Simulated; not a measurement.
# ZrTa: one candidate of a structure search, part 2 of 2

Aim: relax a trial structure of ZrTa and see where it ends.

DFT PBE, scalar-relativistic, plane waves, PAW.

**4. Spin check on a coarse mesh**

Contents of input.yaml:

```yaml
crystal:
  lattice:
    - [2.8844956003, 0.0, 0.0]
    - [0.0, 2.8844956003, 0.0]
    - [0.0, 0.0, 4.9103000424]
  atoms:
    - { symbol: Zr, position: [0.5, 0.5, 0.5], spin: 1.0 }
    - { symbol: Ta, position: [0.0, 0.0, 0.0] }
basis:
  ecutwfc: 420
kpoints:
  mp_grid: { grid: [6, 6, 4] }
hamiltonian:
  xc: pbe
scf:
  occupations: { method: gaussian, width: 0.1 }
  lower_state_search: "off"
output:
  forces: true
  stress: true
  eigenvalues: true
  populations: true
magnetization:
  spin_polarized: true
```

Run with:

```
> dft run input.yaml --threads 1 --pin off --max-ram 2560MiB --backend cpu --events-out ev --progress --plain --runs-dir out
```

Log (excerpt; [...] marks lines left out):

```text
[...]
SCF converged after 20 iterations
Magnetization: 0.0000 μB (12.5000 up, 12.5000 down)
Absolute magnetization: 0.0000 μB (∫|ρ↑−ρ↓|, with the PAW one-centre terms)
Spin contamination: 0.0000 ħ² per cell (⟨S²⟩ above its minimum at these occupations)
Per-site moments (μB) at R_I (Å): [(4.7735182336002275e-6, 1.18985443512375), (1.2821736909343928e-5, 1.18985443512375)]
Free energy (F): -14115.690032 eV
[...]
E sigma→0 (E₀):  -14115.680535 eV
Entropy (-TS):   -0.018993 eV (-9.496 meV/atom)
Fermi energy:    16.107338 eV
[...]
--- Forces (eV/Å), atoms counted from 1 ---
  atom   1  Zr     0.00000000     0.00000000     0.00000000
  atom   2  Ta    -0.00000000     0.00000000     0.00000000
[...]
--- Stress (GPa, compression-positive) ---
       -0.006178       0.000000       0.000000
        0.000000      -0.006178       0.000000
        0.000000       0.000000       0.047907
  P = ⅓ Tr σ = 0.0119 GPa (0.119 kbar)
--- Band table (eV; the first three rows and the last of 60) ---
  k-point 0 ↑: bands = ["-51.3618", "-32.1489", "-17.8855", "-17.5133", "-17.5133", "-10.1495", "-9.5849", "-9.5849", "9.3615", "12.6005", "13.6440", "15.7070", "17.5588", "17.8727", "18.0038", "18.0038", "21.1593"]
[...]
--- Löwdin populations: 2 sites ---
  site symbol       q [e]    m [muB]
     0     Zr     11.9643     0.0000
     1     Ta     12.8782     0.0000
  spilling = 0.006299 (of n_electrons = 25.000000)
```

It took 5.9 s on 1 thread of Arm Neoverse V2, shared host; peak memory 0.31 GiB.

Per atom:

```
atom  Löwdin electrons
 Zr1             11.96
 Ta2             12.88
```

The Löwdin counts miss 0.16 of the 25 electrons, which the atomic orbitals do not span, so they are no charges.

The same cell is solved with trial moments on Zr. The largest site moment that stays is 0.00 μB and the cell's total 0.00 μB. The workflow keeps spin only above 0.25 μB on a site, so the next run goes without spin.

**5. Relaxation on the finer mesh**

The end of the coarse run is made exact in the group found at a tolerance of 0.06 Å and reduced to its primitive cell.

Contents of input.yaml:

```yaml
crystal:
  lattice:
    - [2.8844956003, 0.0, 0.0]
    - [0.0, 2.8844956003, 0.0]
    - [0.0, 0.0, 4.9103000424]
  atoms:
    - { symbol: Zr, position: [0.5, 0.5, 0.5] }
    - { symbol: Ta, position: [0.0, 0.0, 0.0] }
basis:
  ecutwfc: 420
kpoints:
  mp_grid: { grid: [20, 20, 12] }
hamiltonian:
  xc: pbe
scf:
  occupations: { method: gaussian, width: 0.1 }
output:
  forces: true
  stress: true
  eigenvalues: true
relax:
  adjacent_minimum: "off"
  f_tol: 0.01
  max_steps: 80
  cell: { stress_tol: 0.05 }
```

Run with:

```
> dft run input.yaml --threads 1 --pin off --max-ram 2560MiB --backend cpu --events-out ev --progress --plain --runs-dir out
```

Log:

```text
Warning: RAYON_NUM_THREADS=1 ignored (pool sized by the plan → 1); use --threads N
[... 9 set-up lines as earlier in the session ...]
Crystal: 2 atoms, lattice volume = 40.855 Å³
Basis set: ecut = 420 eV, 813 PW (Γ), exchange–correlation on 40×40×72 points (8 copies of the dense FFT grid, shifted against one another)
Bands: 17, of which v1, the nominal top of the filled ones, is band 13 counted from 1 (12 counted from 0)
[... 1 set-up line as earlier in the session ...]
Space group: P4/mmm (ITA 123), of the structure as read, at distance tolerance 3.4e-5 Å
k-points: 462 of 4800
[... 8 set-up lines as earlier in the session ...]
SCF iter   1: F=—  HF=-14115.677559 eV  |F-HF|=—  |Δ(HF+E_count)|=         —  Δρ=4.02e-3  dr2=1.14e-2  ethr=1.77e-3  ⟨swp⟩=4.9  Hψ=34350  notcnv=0
preconditioner: auto → none  [metal: Δε(μ)=0.002 eV  Ē_g=4.191 eV  σ=0.100 eV  W_gap=0.01  n_scr=6 (ndim 8)  ℏωp=17.4 eV  f_vac=0.000  D(μ)=3.35/eV (n_scr^D=38)  sad-step TF]
SCF iter   2: F=—  HF=-14115.678022 eV  |F-HF|=—  |Δ(HF+E_count)|=   4.63e-4  Δρ=2.77e-3  dr2=7.74e-3  ethr=4.54e-5  ⟨swp⟩=1.5  Hψ=12145  notcnv=0
SCF iter   3: F=—  HF=-14115.677512 eV  |F-HF|=—  |Δ(HF+E_count)|=   5.10e-4  Δρ=8.16e-4  dr2=2.02e-4  ethr=3.10e-5  ⟨swp⟩=1.8  Hψ=8448  notcnv=0
SCF iter   4: F=—  HF=-14115.677498 eV  |F-HF|=—  |Δ(HF+E_count)|=   1.37e-5  Δρ=1.99e-4  dr2=3.87e-5  ethr=8.09e-7  ⟨swp⟩=2.6  Hψ=12569  notcnv=0
SCF iter   5: F=—  HF=-14115.677518 eV  |F-HF|=—  |Δ(HF+E_count)|=   1.94e-5  Δρ=5.88e-5  dr2=1.56e-6  ethr=1.55e-7  ⟨swp⟩=1.3  Hψ=8211  notcnv=0
SCF iter   6: F=—  HF=-14115.677517 eV  |F-HF|=—  |Δ(HF+E_count)|=   3.29e-7  Δρ=1.73e-5  dr2=2.46e-7  ethr=6.23e-9  ⟨swp⟩=2.6  Hψ=12330  notcnv=0
SCF iter   7: F=-14115.677517 eV  HF=-14115.677517 eV  |F-HF|=3.47e-9  |Δ(HF+E_count)|=   1.84e-8  Δρ=5.84e-6  dr2=7.11e-9  ethr=4.00e-10  ⟨swp⟩=4.4  Hψ=23984  notcnv=0
the search or the solves at the SCF's close seem to have found levels that the self-consistency loop had missed (the run counts 2). By its estimate they hold under 1e-12 electrons; where the run keeps them, the occupations were computed again with them
SCF 1 converged in 7 iterations: F = -14115.677517 eV  dr2 = 7.11e-9
relax step   1: F+E_penalty+E_count = -14115.67751739 eV  Δ(F+E_penalty+E_count) = +0.000e0 eV  max|allowed force component| = 1.277e-29 eV/Å  Δτ_max = 0.0000 Å  P = +0.457 GPa  Ω = 40.855 Å³  (7 SCF iters, dr2 threshold 1.00e-7 eV, accepted)
Crystal: 2 atoms, lattice volume = 41.142 Å³
Basis set: ecut = 420 eV, 805 PW (Γ), exchange–correlation on 40×40×72 points (8 copies of the dense FFT grid, shifted against one another)
[... 2 set-up lines as earlier in the session ...]
iter 1 solved again at ethr=1.16e-5 eV; its pass at ethr=3.10e-3 eV (dr2=2.89e-3 eV) is discarded
SCF iter   1: F=—  HF=-14115.681665 eV  |F-HF|=—  |Δ(HF+E_count)|=         —  Δρ=2.06e-3  dr2=2.92e-3  ethr=1.16e-5  ⟨swp⟩=1.7  Hψ=48254  notcnv=0
preconditioner: auto → none  [metal: Δε(μ)=0.003 eV  Ē_g=4.148 eV  σ=0.100 eV  W_gap=0.02  n_scr=6 (ndim 8)  ℏωp=17.4 eV  f_vac=0.000  D(μ)=3.15/eV (n_scr^D=36)]
SCF iter   2: F=—  HF=-14115.681313 eV  |F-HF|=—  |Δ(HF+E_count)|=   3.52e-4  Δρ=7.79e-4  dr2=1.74e-4  ethr=1.16e-5  ⟨swp⟩=1.1  Hψ=7952  notcnv=0
SCF iter   3: F=—  HF=-14115.681329 eV  |F-HF|=—  |Δ(HF+E_count)|=   1.58e-5  Δρ=2.58e-4  dr2=4.66e-5  ethr=6.96e-7  ⟨swp⟩=2.1  Hψ=9504  notcnv=0
SCF iter   4: F=—  HF=-14115.681327 eV  |F-HF|=—  |Δ(HF+E_count)|=   2.50e-6  Δρ=6.78e-5  dr2=1.06e-6  ethr=1.87e-7  ⟨swp⟩=1.3  Hψ=8057  notcnv=0
iter 5 did not close the SCF: its close was put off for the readings that it lacked (scf_convergence_deferred on its scf_iter line)
SCF iter   5: F=-14115.681327 eV  HF=-14115.681327 eV  |F-HF|=8.59e-10  |Δ(HF+E_count)|=   1.60e-7  Δρ=8.47e-6  dr2=1.87e-8  ethr=4.22e-9  ⟨swp⟩=2.6  Hψ=12367  notcnv=0
SCF iter   6: F=-14115.681327 eV  HF=-14115.681327 eV  |F-HF|=4.51e-10  |Δ(HF+E_count)|=   3.39e-9  Δρ=1.25e-6  dr2=7.70e-10  ethr=7.46e-11  ⟨swp⟩=2.0  Hψ=24499  notcnv=0
SCF 2 converged in 6 iterations: F = -14115.681327 eV  dr2 = 7.70e-10
relax step   2: F+E_penalty+E_count = -14115.68132678 eV  Δ(F+E_penalty+E_count) = -3.809e-3 eV  max|allowed force component| = 1.242e-29 eV/Å  Δτ_max = 0.0000 Å  P = -0.292 GPa  Ω = 41.142 Å³  energy of the carried Pulay correction = -6.906e-5 eV  (6 SCF iters, dr2 threshold 2.00e-7 eV, accepted)
Crystal: 2 atoms, lattice volume = 40.616 Å³
Basis set: ecut = 420 eV, 803 PW (Γ), exchange–correlation on 40×40×72 points (8 copies of the dense FFT grid, shifted against one another)
iter 1 solved again at ethr=2.09e-6 eV; its pass at ethr=3.10e-3 eV (dr2=5.22e-4 eV) is discarded
SCF iter   1: F=—  HF=-14115.678797 eV  |F-HF|=—  |Δ(HF+E_count)|=         —  Δρ=1.38e-3  dr2=5.21e-4  ethr=2.09e-6  ⟨swp⟩=2.0  Hψ=53752  notcnv=0
preconditioner: auto → none  [metal: Δε(μ)=0.010 eV  Ē_g=4.180 eV  σ=0.100 eV  W_gap=0.06  n_scr=6 (ndim 8)  ℏωp=17.5 eV  f_vac=0.000  D(μ)=2.90/eV (n_scr^D=36)]
SCF iter   2: F=—  HF=-14115.678713 eV  |F-HF|=—  |Δ(HF+E_count)|=   8.43e-5  Δρ=5.86e-4  dr2=7.30e-5  ethr=2.08e-6  ⟨swp⟩=1.3  Hψ=8289  notcnv=0
SCF iter   3: F=—  HF=-14115.678746 eV  |F-HF|=—  |Δ(HF+E_count)|=   3.33e-5  Δρ=1.15e-4  dr2=4.88e-6  ethr=2.92e-7  ⟨swp⟩=1.2  Hψ=8095  notcnv=0
SCF iter   4: F=—  HF=-14115.678746 eV  |F-HF|=—  |Δ(HF+E_count)|=   3.09e-7  Δρ=3.29e-5  dr2=8.19e-7  ethr=1.95e-8  ⟨swp⟩=2.3  Hψ=10093  notcnv=0
iter 5 did not close the SCF: its close was put off for the readings that it lacked (scf_convergence_deferred on its scf_iter line)
SCF iter   5: F=-14115.678746 eV  HF=-14115.678746 eV  |F-HF|=6.09e-10  |Δ(HF+E_count)|=   6.54e-8  Δρ=3.53e-6  dr2=3.63e-9  ethr=3.28e-9  ⟨swp⟩=1.4  Hψ=8511  notcnv=0
SCF iter   6: F=-14115.678746 eV  HF=-14115.678746 eV  |F-HF|=1.51e-10  |Δ(HF+E_count)|=  3.42e-10  Δρ=6.35e-7  dr2=2.18e-10  ethr=1.45e-11  ⟨swp⟩=1.7  Hψ=22564  notcnv=0
SCF 3 converged in 6 iterations: F = -14115.678746 eV  dr2 = 2.18e-10
relax step   3: F+E_penalty+E_count = -14115.67874618 eV  Δ(F+E_penalty+E_count) = +2.581e-3 eV  max|allowed force component| = 9.861e-30 eV/Å  Δτ_max = 0.0000 Å  P = +1.629 GPa  Ω = 40.616 Å³  energy of the carried Pulay correction = +4.124e-5 eV  (6 SCF iters, dr2 threshold 2.00e-7 eV, rejected (line search))
Crystal: 2 atoms, lattice volume = 41.075 Å³
iter 1 solved again at ethr=7.17e-7 eV; its pass at ethr=3.10e-3 eV (dr2=1.79e-4 eV) is discarded
SCF iter   1: F=—  HF=-14115.681721 eV  |F-HF|=—  |Δ(HF+E_count)|=         —  Δρ=8.32e-4  dr2=2.41e-4  ethr=7.17e-7  ⟨swp⟩=2.7  Hψ=53110  notcnv=0
preconditioner: auto → none  [metal: Δε(μ)=0.003 eV  Ē_g=4.145 eV  σ=0.100 eV  W_gap=0.02  n_scr=6 (ndim 8)  ℏωp=17.4 eV  f_vac=0.000  D(μ)=3.07/eV (n_scr^D=36)]
SCF iter   2: F=—  HF=-14115.681687 eV  |F-HF|=—  |Δ(HF+E_count)|=   3.39e-5  Δρ=3.50e-4  dr2=2.66e-5  ethr=7.17e-7  ⟨swp⟩=2.1  Hψ=9390  notcnv=0
SCF iter   3: F=—  HF=-14115.681719 eV  |F-HF|=—  |Δ(HF+E_count)|=   3.17e-5  Δρ=1.02e-4  dr2=5.42e-6  ethr=1.06e-7  ⟨swp⟩=2.0  Hψ=8843  notcnv=0
SCF iter   4: F=—  HF=-14115.681720 eV  |F-HF|=—  |Δ(HF+E_count)|=   1.14e-6  Δρ=2.53e-5  dr2=1.62e-7  ethr=2.17e-8  ⟨swp⟩=1.5  Hψ=8583  notcnv=0
SCF iter   5: F=—  HF=-14115.681720 eV  |F-HF|=—  |Δ(HF+E_count)|=   3.07e-7  Δρ=2.72e-6  dr2=2.04e-9  ethr=6.50e-10  ⟨swp⟩=2.1  Hψ=10560  notcnv=0
SCF iter   6: F=—  HF=-14115.681720 eV  |F-HF|=—  |Δ(HF+E_count)|=  2.29e-10  Δρ=4.89e-7  dr2=1.26e-10  ethr=8.16e-12  ⟨swp⟩=2.5  Hψ=13083  notcnv=0
SCF iter   7: F=-14115.681720 eV  HF=-14115.681720 eV  |F-HF|=0.00e0  |Δ(HF+E_count)|=  1.64e-11  Δρ=8.11e-8  dr2=1.71e-12  ethr=1.00e-12  ⟨swp⟩=5.7  Hψ=33504  notcnv=0
the search or the solves at the SCF's close seem to have found levels that the self-consistency loop had missed (the run counts 1). By its estimate they hold under 1e-12 electrons; where the run keeps them, the occupations were computed again with them
SCF 4 converged in 7 iterations: F = -14115.681720 eV  dr2 = 1.71e-12
relax step   4: F+E_penalty+E_count = -14115.68172043 eV  Δ(F+E_penalty+E_count) = -3.937e-4 eV  max|allowed force component| = 6.212e-30 eV/Å  Δτ_max = 0.0000 Å  P = -0.012 GPa  Ω = 41.075 Å³  energy of the carried Pulay correction = -5.671e-5 eV  (7 SCF iters, accepted)
Initial wavefunctions: pseudopotential atomic-orbital guess (no wavefunctions were taken with the density)
iter 1 solved again at ethr=4.60e-8 eV; its pass at ethr=3.10e-3 eV (dr2=1.15e-5 eV) is discarded
SCF iter   1: F=—  HF=-14115.681748 eV  |F-HF|=—  |Δ(HF+E_count)|=         —  Δρ=1.51e-4  dr2=2.23e-7  ethr=4.60e-8  ⟨swp⟩=3.1  Hψ=56999  notcnv=0
preconditioner: auto → none  [metal: Δε(μ)=0.002 eV  Ē_g=4.145 eV  σ=0.100 eV  W_gap=0.01  n_scr=6 (ndim 8)  ℏωp=17.4 eV  f_vac=0.000  D(μ)=3.06/eV (n_scr^D=36)]
SCF iter   2: F=—  HF=-14115.681795 eV  |F-HF|=—  |Δ(HF+E_count)|=   4.68e-5  Δρ=7.53e-5  dr2=5.50e-8  ethr=8.92e-10  ⟨swp⟩=1.7  Hψ=8707  notcnv=0
SCF iter   3: F=—  HF=-14115.681800 eV  |F-HF|=—  |Δ(HF+E_count)|=   5.30e-6  Δρ=1.68e-6  dr2=2.47e-9  ethr=2.20e-10  ⟨swp⟩=1.0  Hψ=7945  notcnv=0
SCF iter   4: F=—  HF=-14115.681800 eV  |F-HF|=—  |Δ(HF+E_count)|=  4.27e-10  Δρ=4.76e-7  dr2=2.84e-11  ethr=9.87e-12  ⟨swp⟩=2.1  Hψ=10277  notcnv=0
iter 5 did not close the SCF: its close was put off for the readings that it lacked (scf_convergence_deferred on its scf_iter line)
SCF iter   5: F=-14115.681800 eV  HF=-14115.681800 eV  |F-HF|=0.00e0  |Δ(HF+E_count)|=  8.19e-11  Δρ=1.33e-7  dr2=2.82e-12  ethr=1.00e-12  ⟨swp⟩=1.0  Hψ=7854  notcnv=0
iter 6 did not close the SCF: its close was put off for the readings that it lacked (scf_convergence_deferred on its scf_iter line)
SCF iter   6: F=-14115.681800 eV  HF=-14115.681800 eV  |F-HF|=3.64e-12  |Δ(HF+E_count)|=  1.82e-12  Δρ=1.52e-8  dr2=9.24e-14  ethr=1.00e-12  ⟨swp⟩=1.0  Hψ=7854  notcnv=0
iter 7 did not close the SCF: its close was put off for the readings that it lacked (scf_convergence_deferred on its scf_iter line)
SCF iter   7: F=-14115.681800 eV  HF=-14115.681800 eV  |F-HF|=1.82e-12  |Δ(HF+E_count)|=  3.64e-12  Δρ=2.83e-9  dr2=1.04e-15  ethr=1.00e-12  ⟨swp⟩=1.0  Hψ=7854  notcnv=0
iter 8 did not close the SCF: its close was put off for the readings that it lacked (scf_convergence_deferred on its scf_iter line)
SCF iter   8: F=-14115.681800 eV  HF=-14115.681800 eV  |F-HF|=1.82e-12  |Δ(HF+E_count)|=  1.82e-12  Δρ=6.58e-10  dr2=1.10e-16  ethr=1.00e-12  ⟨swp⟩=1.0  Hψ=7854  notcnv=0
SCF iter   9: F=-14115.681800 eV  HF=-14115.681800 eV  |F-HF|=3.64e-12  |Δ(HF+E_count)|=    0.00e0  Δρ=6.13e-11  dr2=4.65e-19  ethr=1.00e-12  ⟨swp⟩=2.0  Hψ=22477  notcnv=0
SCF 5 converged in 9 iterations: F = -14115.681800 eV  dr2 = 4.65e-19
relax step   5: F+E_penalty+E_count = -14115.68180013 eV  Δ(F+E_penalty+E_count) = -7.969e-5 eV  max|allowed force component| = 6.212e-30 eV/Å  Δτ_max = 0.0000 Å  P = -0.010 GPa  Ω = 41.075 Å³  stress off target by 2.83e-2 GPa  SCF on the basis re-selected at this cell (its energy is not comparable with the rows above)  (9 SCF iters)
basis re-selected at this cell: Δ(F+E_penalty+E_count) = -7.969e-5 eV, ΔP = +0.002 GPa vs the last step (what re-selecting the basis moved, of the pressure what is left beyond the Pulay correction that the steps carried, after the strain that the cell walked since its last selection, with what the two solves' SCF thresholds leave and, on support functions, any second-order correction that the steps lacked; it is no measure of the basis error at this ecutwfc). This SCF's stress stands 2.83e-2 GPa from its target on what of the cell is left free (relax.cell.stress_tol is 5.00e-2 GPa) and its largest allowed force component is 6.21e-30 eV/Å (relax.f_tol is 1.00e-2 eV/Å): within both
SCF converged after 9 iterations
Free energy (F): -14115.681800 eV
Harris-Foulkes:  -14115.681800 eV  (|F-HF|=3.64e-12)
Internal energy: -14115.666520 eV  (E = F + TS)
E sigma→0 (E₀):  -14115.674160 eV
Entropy (-TS):   -0.015280 eV (-7.640 meV/atom)
Fermi energy:    16.080470 eV
--- Per-component energies (eV) ---
  E_band       = -208.578586
  E_kinetic    = 698.722808
  E_local      = -1198.402041  (includes V_loc(G=0)·N_el)
  E_nonlocal   = 94.830111
  E_hartree    = 391.913042
  E_xc         = -379.802612
  E_vxc        = -394.587577  (∫ρ·V_xc dr)
  E_paw        = -11350.393868  (= ΣΔE_a)
  E_vpaw       = -192.968140  (= ΣTr[D̂ρ^β])
  E_aug_tail   = 0.000168  (compensation charges beyond the density's cutoff)
  E_ewald      = -2372.534128
  E_smearing   = -0.015280  (= −TS)
  E_closure    = 0.000000  (closes the sum)
  Σ components = -14115.681800   (vs F -14115.681800, Δ=0.00e0)
--- Forces (eV/Å), atoms counted from 1 ---
  atom   1  Zr    -0.00000000     0.00000000     0.00000000
  atom   2  Ta     0.00000000     0.00000000     0.00000000
  max |Σ_I F_I| component: 1.28e-29 eV/Å
--- Stress (GPa, compression-positive) ---
       -0.000908       0.000000      -0.000000
        0.000000      -0.000908      -0.000000
       -0.000000      -0.000000      -0.028300
  P = ⅓ Tr σ = -0.0100 GPa (-0.100 kbar)
--- Band table (eV; the first three rows and the last of 462) ---
  k-point 0: bands = ["-51.4499", "-32.2637", "-17.9842", "-17.6240", "-17.6240", "-10.2672", "-9.7523", "-9.7523", "9.2920", "12.5199", "13.5651", "15.7905", "17.6705", "17.7347", "17.7347", "18.0638", "20.8523"]
  k-point 1: bands = ["-51.4499", "-32.2638", "-17.9831", "-17.6239", "-17.6239", "-10.2708", "-9.7525", "-9.7525", "9.3573", "12.5325", "13.5923", "15.7418", "17.5016", "17.7817", "17.7817", "17.9736", "20.8654"]
  k-point 2: bands = ["-51.4499", "-32.2640", "-17.9800", "-17.6238", "-17.6238", "-10.2806", "-9.7531", "-9.7531", "9.5478", "12.5584", "13.6727", "15.6036", "17.0794", "17.7183", "17.9219", "17.9219", "20.9031"]
  k-point 461: bands = ["-51.3714", "-31.9866", "-18.2079", "-18.2079", "-17.8227", "-10.7615", "-10.7615", "-10.0133", "13.3406", "13.4703", "15.4337", "15.4337", "15.6305", "15.6305", "17.4994", "18.7465", "23.1046"]
--- Relaxed structure (4 steps of the walk, 3 accepted, 1 SCFs on fresh bases) ---
  F+E_penalty+E_count = -14115.68180013 eV   max|allowed force component| = 6.212e-30 eV/Å   (the final SCF, on the basis selected at the relaxed cell)
  cell:  # Å, volume = 41.0753 Å³
    - [2.9151003923048355, 0.0, 0.0]
    - [1.6129754938093959e-34, 2.9151003923048346, 0.0]
    - [0.0, 0.0, 4.833637035541735]
  atoms:
    - { symbol: Zr, position: [0.5, 0.5000000000000001, 0.5000000000000001] }
    - { symbol: Ta, position: [6.781159935084843e-36, -7.824415309713282e-36, 0.0] }
```

Wall time 81 s (1 thread of Arm Neoverse V2, shared host); peak memory 0.56 GiB.

The steps of the relaxation:

```
step  E - E(step 1) (eV/cell)  largest force component (eV/Å)  pressure (GPa)  volume (Å³)
   1                   0.0000                          0.0000            0.46        40.86
   2                  -0.0038                          0.0000           -0.29        41.14
   3                  -0.0012                          0.0000            1.63        40.62
   4                  -0.0042                          0.0000           -0.01        41.08
   5                  -0.0043                          0.0000           -0.01        41.08
```

Step 1 is the start. Step 5 repeats the geometry before it on a plane-wave basis chosen anew for that cell, so its energy need not be comparable with the rows above. Step 3 was tried and not accepted.

|  | before | after | change |
| --- | --- | --- | --- |
| a (Å) | 2.884 | 2.915 | +1.1 % |
| b (Å) | 2.884 | 2.915 | +1.1 % |
| c (Å) | 4.910 | 4.834 | -1.6 % |
| volume (Å³/atom) | 20.43 | 20.54 | +0.5 % |
| shortest distance (Å) | 2.884 | 2.915 | +1.1 % |
| space group (0.01 Å) | P4/mmm | P4/mmm | same |

Forces and stress were held to the start's 16 operations: a distortion of lower symmetry was not tested.

**6. Outcome**

The summary covers parts 1 to 2. Changes of volume or cell count from the first structure of part 1.

| quantity | value |
| --- | --- |
| symmetry at the end (tolerance 0.05 Å) | space group P4/mmm (No. 123) |
| conventional cell | a = 2.915 Å, b = 2.915 Å, c = 4.834 Å, α = 90.00°, β = 90.00°, γ = 90.00° |
| volume | 20.54 Å³/atom |
| energy over the elements | +0.21 eV/atom |
| gap on the mesh | none (metal) |

The space group P4/mmm (No. 123) is kept, and the volume per atom grows by 21.3 % from the first guess. With a positive formation energy it can't be a ground state. No finished test with a distortion of lower symmetry is shown, so the end may be a saddle point. The runs treat Ta without spin-orbit coupling. Other magnetic orders were not searched.
